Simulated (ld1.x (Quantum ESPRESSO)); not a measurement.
# Pseudopotential generation for oxygen: PAW, PBEsol

Aim: build the potential from the settings below, then test how well it stands in for the atom: other configurations, scattering, ghost states and the plane-wave cutoff that it needs.

The numbers are computed with ld1.x (Quantum ESPRESSO) 7.5 (PBEsol, scalar-relativistic, spin-unpolarised reference atom).

## (1) Starting point

Typed settings, in words:

```
element                 : oxygen (O, Z = 8)
type                    : PAW
frozen core             : [He]
valence charge          : 6
reference configuration : 2s2 2p4
partial waves           : 2s (bound): rcut 0.55, rcutus 0.75 bohr; 2s channel at -1.35 Ry: rcut 0.55, rcutus 0.75 bohr; 2p (bound): rcut 1.55, rcutus 1.95 bohr; 2p channel at 1.2 Ry: rcut 1.55, rcutus 1.95 bohr; 3d channel at 0.05 Ry: rcut 1.45, rcutus 1.80 bohr; 3d channel at 2.7 Ry: rcut 1.45, rcutus 1.80 bohr
local potential         : all-electron potential smoothed inside 0.95 bohr (lloc = -1)
core correction         : not asked for
augmentation charge     : PSQ, radius 0.45 bohr
```

The nodes and maxima of the atom's own shells, from an earlier all-electron run, set the scale for the radii.

All-electron outer shells of the reference configuration (PBEsol, scalar-relativistic, ld1.x):

| shell | level (eV) | outermost node (bohr) | outermost maximum (bohr) |
| --- | --- | --- | --- |
| 1s | -512.77 | – | 0.13 |
| 2s | -23.81 | 0.28 | 0.87 |
| 2p | -8.97 | – | 0.82 |

## (2) The generation run

Input file O.in:

```
 &input
   title='O', zed=8., rel=1, dft='PBESOL', iswitch=3,
   config='[He] 2s2 2p4 3d-2',
   nld=3, rlderiv=2.15, eminld=-4.0, emaxld=5.0, deld=0.02
 /
 &inputp
   pseudotype=3, lpaw=.true., tm=.true., lloc=-1, rcloc=0.95,
   nlcc=.false.,
   which_augfun='PSQ', rmatch_augfun=0.45,
   file_pseudopw='O.UPF', file_wfcaegen='ae.wfc', file_wfcncgen='nc.wfc', file_beta='beta', file_chi='chi', file_wfcusgen='us.wfc'
 /
6
2S  1  0   2.00   0.00  0.55  0.75  0.0
2S  1  0   0.00  -1.35  0.55  0.75  0.0
2P  2  1   4.00   0.00  1.55  1.95  0.0
2P  2  1   0.00   1.20  1.55  1.95  0.0
3D  3  2  -2.00   0.05  1.45  1.80  0.0
3D  3  2  -2.00   2.70  1.45  1.80  0.0
 &test
   configts(1)='2s2 2p4'
 /
```

Started as:

```
$ ld1.x < O.in > O.out
```

The output, O.out (without the banner and most projector matrices):

```text
     Program LD1 v.7.5
     --------------------------- All-electron run ----------------------------

     O
     scalar relativistic calculation

     atomic number is  8.00
     dft =PBESOL   lsd =0 sic =0 latt =0  beta=0.20 tr2=1.0E-14
     Exchange-correlation= PBESOL
                           (   1   4  10   8   0   0   0)
     mesh =1095 r(mesh) =  99.04343 a.u. xmin = -7.00 dx = 0.01250
     1 Ry =  13.60569312 eV, c = 137.03599908

     n l     nl                  e(Ry)          e(Ha)          e(eV)
     1 0     1S 1( 2.00)       -37.6881       -18.8440      -512.7722
     2 0     2S 1( 2.00)        -1.7499        -0.8749       -23.8085
     2 1     2P 1( 4.00)        -0.6596        -0.3298        -8.9741

     final scf error:  7.2E-15 reached in  21 iterations

     Etot =    -149.497955 Ry,     -74.748978 Ha,   -2034.023303 eV

     Ekin =     149.220136 Ry,      74.610068 Ha,    2030.243383 eV
     Encl =    -355.466522 Ry,    -177.733261 Ha,   -4836.368412 eV
     Eh   =      72.766102 Ry,      36.383051 Ha,     990.033250 eV
     Exc  =     -16.017671 Ry,      -8.008836 Ha,    -217.931523 eV

     normalization and overlap integrals

     s(1S/1S) =  1.000000  <r> =   0.1999  <r2> =    0.0540  r(max) =   0.1298
     s(2S/2S) =  1.000000  <r> =   1.1424  <r2> =    1.5888  r(max) =   0.8677
     s(2P/2P) =  1.000000  <r> =   1.2653  <r2> =    2.1329  r(max) =   0.8151

     ------------------------ End of All-electron run ------------------------

     --------------------- Generating PAW atomic setup --------------------

      Generating local potential from pseudized AE potential:
      Matching radius rcloc =   0.9500

      Local pseudo, rcloc= 0.947 Estimated cut-off energy=    27.13 Ry

      Computing core charge for PAW:

       r > 0.34 : true rho core
       r < 0.34 : rho core = a sin(br)/r    a=  12.55  b=   7.53

      Integrated core pseudo-charge :   0.83
      Wfc-us  2S rcutus= 0.756  Estimated cut-off energy=    75.13 Ry
      Wfc-us  2S rcutus= 0.756  Estimated cut-off energy=    75.71 Ry
      Wfc-us  2P rcutus= 1.955  Estimated cut-off energy=    21.06 Ry
      Wfc-us  2P rcutus= 1.955  Estimated cut-off energy=    42.00 Ry
      Wfc-us  3D rcutus= 1.814  Estimated cut-off energy=    30.77 Ry
      Wfc-us  3D rcutus= 1.814  Estimated cut-off energy=    33.88 Ry

     Required augmentation: PSQ   radius:    0.450000

     Q pseudized with Bessel functions
     Expected ecutrho=    1785.6584 due to l1=  0   l2=  2

     Estimated PAW energy =  -40.635634 Ryd

     The PAW screened D coefficients
     1.45135     1.50516     0.00000     0.00000     0.00000     0.00000
     1.50516     1.56089     0.00000     0.00000     0.00000     0.00000
     0.00000     0.00000    -0.64763    -0.03929     0.00000     0.00000
     0.00000     0.00000    -0.03929    -1.38507     0.00000     0.00000
     0.00000     0.00000     0.00000     0.00000    -0.00303    -0.00596
     0.00000     0.00000     0.00000     0.00000    -0.00596     0.00628

     The PAW descreened D coefficients (US)
     1.31923     1.36293     0.00000     0.00000     0.00000     0.00000
     1.36293     1.40799     0.00000     0.00000     0.00000     0.00000
     0.00000     0.00000     2.49624     0.79526     0.00000     0.00000
     0.00000     0.00000     0.79526    -3.17656     0.00000     0.00000
     0.00000     0.00000     0.00000     0.00000     0.00150     0.01222
     0.00000     0.00000     0.00000     0.00000     0.01222     0.04973

     ------------------- End of pseudopotential generation -------------------

     [... the all-electron block is printed once more ...]


     Computing logarithmic derivative in   2.14755
     Computing logarithmic derivative in   2.14755
     Computing the partial wave expansion
     R is outside the sphere for l=    0 j= 0.00
     R is outside the sphere for l=    0 j= 0.00
     R is outside the sphere for l=    1 j= 0.00
     R is outside the sphere for l=    1 j= 0.00
     R is outside the sphere for l=    2 j= 0.00
     R is outside the sphere for l=    2 j= 0.00

     ---------------------- Testing the pseudopotential ----------------------

     O
     scalar relativistic calculation

     atomic number is  8.00   valence charge is  6.00
     dft = SLA  PW   PSX  PSC   lsd =0 sic =0 latt =0  beta=0.20 tr2=1.0E-14
     mesh =1095 r(mesh) =  99.04343 xmin = -7.00 dx = 0.01250

     n l     nl             e AE (Ry)        e PS (Ry)    De AE-PS (Ry)
     1 0     2S   1( 2.00)       -1.74989       -1.74992        0.00003
     2 1     2P   1( 4.00)       -0.65958       -0.65958        0.00000

     eps = 1.2E-16  iter =  4

     Etot =    -149.497955 Ry,     -74.748978 Ha,   -2034.023303 eV
     Etotps =   -40.635693 Ry,     -20.317847 Ha,    -552.876770 eV

     Ekin =      33.118376 Ry,      16.559188 Ha,     450.598455 eV
     Encl =     -85.061105 Ry,     -42.530552 Ha,   -1157.315289 eV
     Ehrt =      27.324706 Ry,      13.662353 Ha,     371.771569 eV
     Ecxc =     -16.017670 Ry,      -8.008835 Ha,    -217.931505 eV

     ---------------------- End of pseudopotential test ----------------------
```

Wall time 1.9 s (1 thread, shared host). This counts the later configuration tests of the new file too.

All-electron and pseudo partial waves u(r) = r·R(r), from the program's wave files:

```
r (bohr)    2s AE   2s PS   2p AE   2p PS
   0.098  -0.4209  0.1242  0.0998  0.0113
   0.195  -0.2608  0.2531  0.2805  0.0440
   0.292   0.0518  0.3904  0.4577  0.0958
   0.390   0.3606  0.5344  0.6043  0.1636
   0.488   0.6078  0.6749  0.7128  0.2421
   0.585   0.7812  0.7976  0.7848  0.3250
   0.682   0.8899  0.8911  0.8263  0.4076
   0.780   0.9458  0.9458  0.8437  0.4855
   0.878   0.9608  0.9608  0.8423  0.5532
   0.975   0.9464  0.9464  0.8273  0.6067
   1.072   0.9121  0.9121  0.8030  0.6447
   1.170   0.8645  0.8645  0.7720  0.6666
   1.268   0.8091  0.8091  0.7369  0.6725
   1.365   0.7505  0.7505  0.6998  0.6644
   1.463   0.6904  0.6904  0.6614  0.6447
   1.560   0.6317  0.6317  0.6232  0.6169
   1.658   0.5745  0.5745  0.5852  0.5836
   1.755   0.5209  0.5209  0.5486  0.5484
   1.852   0.4706  0.4706  0.5132  0.5133
   1.950   0.4235  0.4235  0.4790  0.4790
   2.047   0.3805  0.3805  0.4468  0.4468
   2.145   0.3408  0.3408  0.4160  0.4160
   2.242   0.3050  0.3050  0.3871  0.3871
   2.340   0.2722  0.2722  0.3597  0.3597
   2.438   0.2426  0.2426  0.3341  0.3341
   2.535   0.2162  0.2162  0.3102  0.3102
```

## (3) Transferability test

Input file O.test.in:

```
 &input
   title='O', zed=8., rel=1, dft='PBESOL', iswitch=2,
   config='[He] 2s2 2p4 3d-2'
 /
 &test
   file_pseudo='O.UPF', nconf=8,
   configts(1)='2s2 2p4',
   configts(2)='2s2 2p3',
   configts(3)='2s2 2p2',
   configts(4)='2s2 2p1',
   configts(5)='2s2 2p3.5',
   configts(6)='2s2 2p0',
   configts(7)='2s1 2p4',
   configts(8)='2s2 2p4.3'
 /
```

Started as:

```
$ ld1.x < O.test.in > O.test.out
```

O.test.out, the pseudopotential blocks, each with the warnings that came before it:

```text
     ---------------------- Testing the pseudopotential ----------------------

     O
     scalar relativistic calculation

     atomic number is  8.00   valence charge is  6.00
     dft =SLA  PW   PSX  PSC   lsd =0 sic =0 latt =0  beta=0.20 tr2=1.0E-14
     mesh =1095 r(mesh) =  99.04343 xmin = -7.00 dx = 0.01250

     n l     nl             e AE (Ry)        e PS (Ry)    De AE-PS (Ry)
     1 0     2S   1( 2.00)       -1.74989       -1.74992        0.00003
     2 1     2P   1( 4.00)       -0.65958       -0.65958        0.00000

     eps = 3.6E-16  iter =  4

     Etot =    -149.497955 Ry,     -74.748978 Ha,   -2034.023303 eV
     Etotps =   -40.635693 Ry,     -20.317847 Ha,    -552.876771 eV

     Ekin =      33.118375 Ry,      16.559188 Ha,     450.598453 eV
     Encl =     -85.061105 Ry,     -42.530552 Ha,   -1157.315288 eV
     Ehrt =      27.324706 Ry,      13.662353 Ha,     371.771568 eV
     Ecxc =     -16.017670 Ry,      -8.008835 Ha,    -217.931505 eV

     ---------------------- End of pseudopotential test ----------------------

     ---------------------- Testing the pseudopotential ----------------------

     O
     [...]
     n l     nl             e AE (Ry)        e PS (Ry)    De AE-PS (Ry)
     1 0     2S   1( 2.00)       -2.90197       -2.89205       -0.00992  !
     2 1     2P   1( 3.00)       -1.79058       -1.78172       -0.00886  !

     eps = 5.7E-16  iter = 11

     Etot =    -148.295550 Ry,     -74.147775 Ha,   -2017.663744 eV
     Etotps =   -39.438597 Ry,     -19.719298 Ha,    -536.589442 eV
     dEtot_ae =       1.202405 Ry
     dEtot_ps =       1.197097 Ry,   Delta E=       0.005309 Ry

     [...]
     ---------------------- End of pseudopotential test ----------------------

     ---------------------- Testing the pseudopotential ----------------------

     O
     [...]
     n l     nl             e AE (Ry)        e PS (Ry)    De AE-PS (Ry)
     1 0     2S   1( 2.00)       -4.27257       -4.26654       -0.00603  !
     2 1     2P   1( 2.00)       -3.16857       -3.16702       -0.00155

     eps = 2.1E-16  iter =  9

     Etot =    -145.834981 Ry,     -72.917491 Ha,   -1984.186004 eV
     Etotps =   -36.984463 Ry,     -18.492231 Ha,    -503.199251 eV
     dEtot_ae =       3.662974 Ry
     dEtot_ps =       3.651230 Ry,   Delta E=       0.011744 Ry

     [...]
     ---------------------- End of pseudopotential test ----------------------

     Warning: n=2, l=1 expected 0 nodes, found 1
     ---------------------- Testing the pseudopotential ----------------------

     O
     [...]
     n l     nl             e AE (Ry)        e PS (Ry)    De AE-PS (Ry)
     1 0     2S   1( 2.00)       -5.82339       -5.82791        0.00451
     2 1     2P   1( 1.00)       -4.75965       -4.76896        0.00931  !

     eps = 1.5E-15  iter = 15

     Etot =    -141.887600 Ry,     -70.943800 Ha,   -1930.479141 eV
     Etotps =   -33.032171 Ry,     -16.516086 Ha,    -449.425588 eV
     dEtot_ae =       7.610356 Ry
     dEtot_ps =       7.603522 Ry,   Delta E=       0.006834 Ry

     [...]
     ---------------------- End of pseudopotential test ----------------------

     ---------------------- Testing the pseudopotential ----------------------

     O
     [...]
     n l     nl             e AE (Ry)        e PS (Ry)    De AE-PS (Ry)
     1 0     2S   1( 2.00)       -2.29511       -2.28906       -0.00606  !
     2 1     2P   1( 3.50)       -1.19118       -1.18533       -0.00585  !

     eps = 4.6E-17  iter =  9

     Etot =    -149.038299 Ry,     -74.519149 Ha,   -2027.769359 eV
     Etotps =   -40.177524 Ry,     -20.088762 Ha,    -546.643068 eV
     dEtot_ae =       0.459656 Ry
     dEtot_ps =       0.458169 Ry,   Delta E=       0.001488 Ry

     [...]
     ---------------------- End of pseudopotential test ----------------------

     ---------------------- Testing the pseudopotential ----------------------

     O
     [...]
     n l     nl             e AE (Ry)        e PS (Ry)    De AE-PS (Ry)
     1 0     2S   1( 2.00)       -7.52500       -7.52576        0.00076
     2 1     2P   1( 0.00)       -6.53515       -6.53073       -0.00441

     eps = 6.1E-15  iter =  8

     Etot =    -136.254310 Ry,     -68.127155 Ha,   -1853.834330 eV
     Etotps =   -27.393154 Ry,     -13.696577 Ha,    -372.702843 eV
     dEtot_ae =      13.243645 Ry
     dEtot_ps =      13.242539 Ry,   Delta E=       0.001106 Ry

     [...]
     ---------------------- End of pseudopotential test ----------------------

     ---------------------- Testing the pseudopotential ----------------------

     O
     [...]
     n l     nl             e AE (Ry)        e PS (Ry)    De AE-PS (Ry)
     1 0     2S   1( 1.00)       -2.91279       -2.90077       -0.01202  !
     2 1     2P   1( 4.00)       -1.79903       -1.78790       -0.01113  !

     eps = 1.3E-15  iter =  9

     Etot =    -147.182954 Ry,     -73.591477 Ha,   -2002.526110 eV
     Etotps =   -38.326949 Ry,     -19.163475 Ha,    -521.464707 eV
     dEtot_ae =       2.315001 Ry
     dEtot_ps =       2.308744 Ry,   Delta E=       0.006257 Ry

     [...]
     ---------------------- End of pseudopotential test ----------------------

     ---------------------- Testing the pseudopotential ----------------------

     O
     [...]
     n l     nl             e AE (Ry)        e PS (Ry)    De AE-PS (Ry)
     1 0     2S   1( 2.00)       -1.45769       -1.46106        0.00337
     2 1     2P   1( 4.30)       -0.37777       -0.38110        0.00333

     eps = 8.5E-16  iter =  9

     Etot =    -149.652787 Ry,     -74.826394 Ha,   -2036.129901 eV
     Etotps =   -40.791056 Ry,     -20.395528 Ha,    -554.990590 eV
     dEtot_ae =      -0.154832 Ry
     dEtot_ps =      -0.155363 Ry,   Delta E=       0.000531 Ry

     [...]
     ---------------------- End of pseudopotential test ----------------------
```

Energies count from the reference configuration 2s2 2p4; the error is all-electron less pseudo. A star marks tests that logged a warning.

| valence configuration | charge | ΔE all-electron (eV) | error AE − PS (meV) |
| --- | --- | --- | --- |
| 2s2 2p3 | +1 | 16.360 | +72 |
| 2s2 2p2 | +2 | 49.837 | +160 |
| 2s2 2p1 * | +3 | 103.544 | +93 |
| 2s2 2p3.5 | +0.5 | 6.254 | +20 |
| 2s2 2p0 | +4 | 180.189 | +15 |
| 2s1 2p4 | +1 | 31.497 | +85 |
| 2s2 2p4.3 | -0.3 | -2.107 | +7.2 |

## (4) Does it scatter like the atom?

Taken from the files of the generation run. The phase is arctan(r·u′/u) with u = r·R, unwrapped, with energies in Ry. A pole is an energy at which the radial function vanishes at the test radius. The pseudo phase is shifted by a multiple of π to meet the all-electron one at the reference energy. Levels narrower than the energy grid can be missing from the poles. Left out: p, where the overlap operator is not positive , so their phases aren't trusted. The last column is the largest difference on the grid between −1 and +1 Ry.

```tsv
channel	radius (bohr)	reference (Ry)	poles AE	poles PS	window around the reference with phases within 0.05 rad (Ry)	largest difference near zero (rad)
s	2.15	-1.75	-1.42	-1.42	the whole range	0.001
d	2.15	0.05	4.77	4.74	the whole range	0.000
```

Phases (rad) along the scan:

```
E (Ry)    s AE    s PS    d AE    d PS
 -4.00   1.300   1.300   1.362   1.362
 -3.52   1.268   1.268   1.351   1.351
 -3.04   1.214   1.214   1.339   1.339
 -2.56   1.096   1.096   1.324   1.324
 -2.08   0.469   0.469   1.306   1.306
 -1.60  -1.429  -1.429   1.285   1.285
 -1.12  -1.684  -1.684   1.257   1.257
 -0.64  -1.782  -1.782   1.221   1.221
 -0.16  -1.857  -1.857   1.170   1.170
  0.32  -1.938  -1.939   1.095   1.095
  0.80  -2.049  -2.050   0.971   0.971
  1.28  -2.231  -2.233   0.737   0.737
  1.76  -2.580  -2.585   0.235   0.235
  2.24  -3.231  -3.241  -0.540  -0.540
  2.72  -3.878  -3.886  -1.045  -1.045
  3.20  -4.222  -4.227  -1.284  -1.284
  3.68  -4.398  -4.402  -1.413  -1.413
  4.16  -4.501  -4.504  -1.496  -1.497
  4.64  -4.569  -4.571  -1.556  -1.559
```

## (5) Cutoff and ghost test in a Bessel basis

A separate test, outside the generator: the pseudo-atom's Hamiltonian at the reference potential is diagonalised in spherical Bessel functions j_l(qr) that vanish at 20 bohr, with q² up to the cutoff.

No cutoffs are read. The overlap operator is not positive in p (lowest eigenvalue -0.720), so the test is not defined there. The ghost test is not conclusive.

## (6) Summary of results

| quantity | value |
| --- | --- |
| cutoffs | not determined |
| bound ghosts | not determined |
| largest test error (AE − PS) | +160 meV, for 2s2 2p2 |
| largest phase difference near zero energy, channels read | 0.001 rad |
| lowest eigenvalue of the overlap (Bessel basis) | -0.720 (p) |
| density cutoff estimated by the generator | 1786 Ry |

In words: The overlap operator is not positive definite in p, so a plane-wave run would break down once the basis is large enough. The worst unpolarised test, 2s2 2p2, is off by 160 meV on 49.8 eV; by total energies transferability rates as poor. That test lies far up in energy; among those under 40 eV, nearer to bonding, the largest error is 85 meV. No cutoffs are read. Ghosts could not be judged. Near zero energy the phases of the channels with partial waves that could be evaluated agree within 0.001 rad. These are tests on the free atom; a crystal test is still owed.
